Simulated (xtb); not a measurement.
**GFN0-xTB run of CH10N2PSi+ (SMILES CN[SiH]([NH3+])P)**

Aim: the vertical singlet–triplet gap of CH10N2PSi+ at GFN0-xTB, from 2 runs. 

The results are computed with xtb 6.7.1.

1 further run of the same task is left out (set aside as unsound or not needed).

## 1. The structure to begin with

CH10N2PSi+: 15 atoms, total charge +1, spin state singlet. SMILES: `CN[SiH]([NH3+])P`. Geometry: relaxed at GFN2-xTB. This is one conformer, not always the lowest.

Bond lengths: C1–N2 1.456 Å, N2–Si3 1.694 Å, Si3–N4 2.000 Å, Si3–P5 2.220 Å, C1–H6 1.090 Å, C1–H7 1.086 Å, C1–H8 1.090 Å, N2–H9 1.011 Å, Si3–H10 1.460 Å, N4–H11 1.019 Å, N4–H12 1.020 Å, N4–H13 1.019 Å, P5–H14 1.391 Å, P5–H15 1.387 Å. Some angles: C1–N2–Si3 127.8°, N2–Si3–N4 101.1°, N2–Si3–P5 108.4°, N4–Si3–P5 99.0°, C1–N2–H9 111.0°, Si3–N2–H9 119.6°, N2–C1–H6 111.1°, N2–C1–H7 110.1°, N2–C1–H8 109.8°, N2–Si3–H10 113.5°.

## 2. Energy and gradient at GFN0-xTB

detailed.inp reads:

```
$chrg 1
$spin 0
$end
```

mol.xyz reads:

```xyz
15

C     -1.26279     1.06284     1.55658
N     -0.14176     0.95606     0.63435
Si    -0.02909    -0.00406    -0.75681
N      0.37002    -1.79424     0.04067
P      1.92913     0.39118    -1.72533
H     -1.77155     2.02049     1.44603
H     -1.97977     0.26950     1.36596
H     -0.90584     0.97833     2.58350
H      0.51561     1.71111     0.77420
H     -1.32704    -0.38497    -1.30721
H      0.30422    -2.55819    -0.63094
H      1.31441    -1.79897     0.42700
H     -0.27152    -1.99742     0.80623
H      1.71033    -0.40868    -2.84216
H      1.54566     1.55703    -2.37207
```

Command:

```sh
$ xtb --grad --json --gfn 0 -I detailed.inp -- mol.xyz > xtb.out
```

Standard output (excerpt; [...] marks lines left out):

```text
* xtb version 6.7.1
[...]
          :  # basis functions                  52          :
[...]
          :  # electrons                        32          :
[...]
 Zeroth order Hamiltonian       ...        0 min,  0.001 sec ( 10.465%)
[...]
         ::                     SUMMARY                     ::
         :::::::::::::::::::::::::::::::::::::::::::::::::::::
         :: total energy             -16.090116746191 Eh    ::
         :: gradient norm              0.038430631293 Eh/a0 ::
         :: HOMO-LUMO gap              3.931991753646 eV    ::
         ::.................................................::
         :: H0 energy                -17.449930843042 Eh    ::
         :: repulsion energy           0.217419476321 Eh    ::
         :: electrostat energy         1.159188447762 Eh    ::
         :: -> Gsolv                   0.000000000000 Eh    ::
         ::    -> Gsasa                0.000000000000 Eh    ::
         ::    -> Gshift               0.000000000000 Eh    ::
         :: dispersion energy         -0.003988726388 Eh    ::
         :: short-range corr.         -0.012805100844 Eh    ::
         :: add. restraining           0.000000000000 Eh    ::
         :: total charge               1.000000000000 e     ::
         :::::::::::::::::::::::::::::::::::::::::::::::::::::
[...]
        16        2.0000           -0.4055720             -11.0362 (HOMO)
        17                         -0.2610739              -7.1042 (LUMO)
[...]
     #   Z          covCN         q      C6AA      α(0)
     1   6 C        3.703     0.070    21.864     6.763
     2   7 N        2.589    -0.956    48.467    10.422
     3  14 Si       3.462     0.737   133.643    21.699
     4   7 N        3.348    -1.362    73.483    12.836
     5  15 P        2.885     0.087   160.106    22.680
     6   1 H        0.925     0.152     1.380     1.837
     7   1 H        0.925     0.147     1.415     1.860
     8   1 H        0.924     0.162     1.315     1.793
     9   1 H        0.861     0.429     0.429     1.026
    10   1 H        0.919     0.010     2.888     2.658
    11   1 H        0.860     0.444     0.408     1.000
    12   1 H        0.860     0.454     0.393     0.982
    13   1 H        0.860     0.463     0.381     0.966
    14   1 H        0.977     0.083     1.939     2.176
[...]
     #   Z sym  total        # sym  WBO       # sym  WBO       # sym  WBO
 ---------------------------------------------------------------------------
     1   6 C    3.940 --     6 H    0.983     8 H    0.982     7 H    0.979
                             2 N    0.971
     2   7 N    3.037 --     3 Si   1.051     1 C    0.971     9 H    0.957
     3  14 Si   3.792 --     5 P    1.106     2 N    1.051    10 H    0.889
                             4 N    0.607
     4   7 N    3.542 --    11 H    0.964    13 H    0.962    12 H    0.961
                             3 Si   0.607
     5  15 P    3.094 --     3 Si   1.106    15 H    0.957    14 H    0.957
     6   1 H    0.989 --     1 C    0.983
     7   1 H    0.984 --     1 C    0.979
     8   1 H    0.991 --     1 C    0.982
     9   1 H    0.970 --     2 N    0.957
    10   1 H    0.937 --     3 Si   0.889
[...]
          | TOTAL ENERGY              -16.090116746191 Eh   |
          | GRADIENT NORM               0.038430631293 Eh/α |
          | HOMO-LUMO GAP               3.931991753646 eV   |
           -------------------------------------------------
[...]
```

Standard error:

```text
normal termination of xtb
```

Wall time 0.043 s (1 thread of Intel Xeon Platinum 8259CL at 2.50GHz (Skylake/Cascade Lake), shared host).

## 3. The triplet

coord reads:

```
$coord
     -2.386327252916      2.008476514297      2.941509891070  c
     -0.267887575427      1.806691558710      1.198747767156  n
     -0.054972132965     -0.007672288066     -1.430163628378  si
      0.699236460634     -3.390622201849      0.076855161489  n
      3.645527358799      0.739223065431     -3.260401174601  p
     -3.347744316081      3.818172737545      2.732600667993  h
     -3.741223089750      0.509281190587      2.581290297194  h
     -1.711789512731      1.848775759505      4.882107442971  h
      0.974361687118      3.233529269108      1.463025965685  h
     -2.507742156423     -0.727487866197     -2.470268887372  h
      0.574892481634     -4.834278474756     -1.192303801071  h
      2.483874915469     -3.399560606418      0.806913055215  h
     -0.513098437358     -3.774576755850      1.523553893457  h
      3.232055282731     -0.772293272612     -5.370904002366  h
      2.920874081789      2.942360267826     -4.482562648441  h
$end
```

Command:

```sh
$ xtb coord --grad --gfn 0 -c 1 --uhf 2 --json > xtb.out
```

Standard output (excerpt; [...] marks lines left out):

```text
* xtb version 6.7.1
[...]
          :  # basis functions                  52          :
[...]
          :  # electrons                        32          :
[...]
 Zeroth order Hamiltonian       ...        0 min,  0.001 sec ( 10.243%)
[...]
         ::                     SUMMARY                     ::
         :::::::::::::::::::::::::::::::::::::::::::::::::::::
         :: total energy             -15.945618714363 Eh    ::
         :: gradient norm              0.063505388635 Eh/a0 ::
         :: HOMO-LUMO gap              0.664204175448 eV    ::
         ::.................................................::
         :: H0 energy                -17.305432811209 Eh    ::
         :: repulsion energy           0.217419476316 Eh    ::
         :: electrostat energy         1.159188447762 Eh    ::
         :: -> Gsolv                   0.000000000000 Eh    ::
         ::    -> Gsasa                0.000000000000 Eh    ::
         ::    -> Gshift               0.000000000000 Eh    ::
         :: dispersion energy         -0.003988726388 Eh    ::
         :: short-range corr.         -0.012805100844 Eh    ::
         :: add. restraining           0.000000000000 Eh    ::
         :: total charge               1.000000000000 e     ::
         :::::::::::::::::::::::::::::::::::::::::::::::::::::
[...]
        17        1.0000           -0.2610739              -7.1042 (HOMO)
        18        0.0000           -0.2366649              -6.4400 (LUMO)
[...]
          | TOTAL ENERGY              -15.945618714363 Eh   |
          | GRADIENT NORM               0.063505388635 Eh/α |
          | HOMO-LUMO GAP               0.664204175448 eV   |
           -------------------------------------------------
[...]
```

Standard error:

```text
normal termination of xtb
```

It took 0.046 s on 1 thread of Intel Xeon Platinum 8259CL at 2.50GHz (Skylake/Cascade Lake), shared host.

## 4. Results

Level: GFN0-xTB.

| quantity | value |
| --- | --- |
| singlet: total energy | -16.09012 Eh |
| singlet: HOMO energy | -11.04 eV |
| singlet: LUMO energy | -7.10 eV |
| singlet: HOMO–LUMO gap | 3.93 eV |
| singlet: dispersion energy | -10.47 kJ/mol |
| singlet: largest force on an atom | 1.309 eV/Å |
| singlet: mean polarisability (D4 model) | 90.9 bohr³ |
| triplet: total energy | -15.94562 Eh |
| triplet: HOMO energy (partly filled) | -7.10 eV |
| triplet: LUMO energy | -6.44 eV |
| triplet: dispersion energy | -10.47 kJ/mol |
| triplet: largest force on an atom | 2.377 eV/Å |
| triplet: mean polarisability (D4 model) | 90.9 bohr³ |
| vertical energy of the triplet above the singlet | 3.932 eV |

In words: The method runs without spin polarisation, so open shells lack the exchange term that lowers high spin: such gaps come out too high and can have the wrong sign. The largest force (singlet) is 1.31 eV/Å: the shape isn't a stationary point for this species at this level. At this shape the triplet lies 3.93 eV (91 kcal/mol) above the singlet.
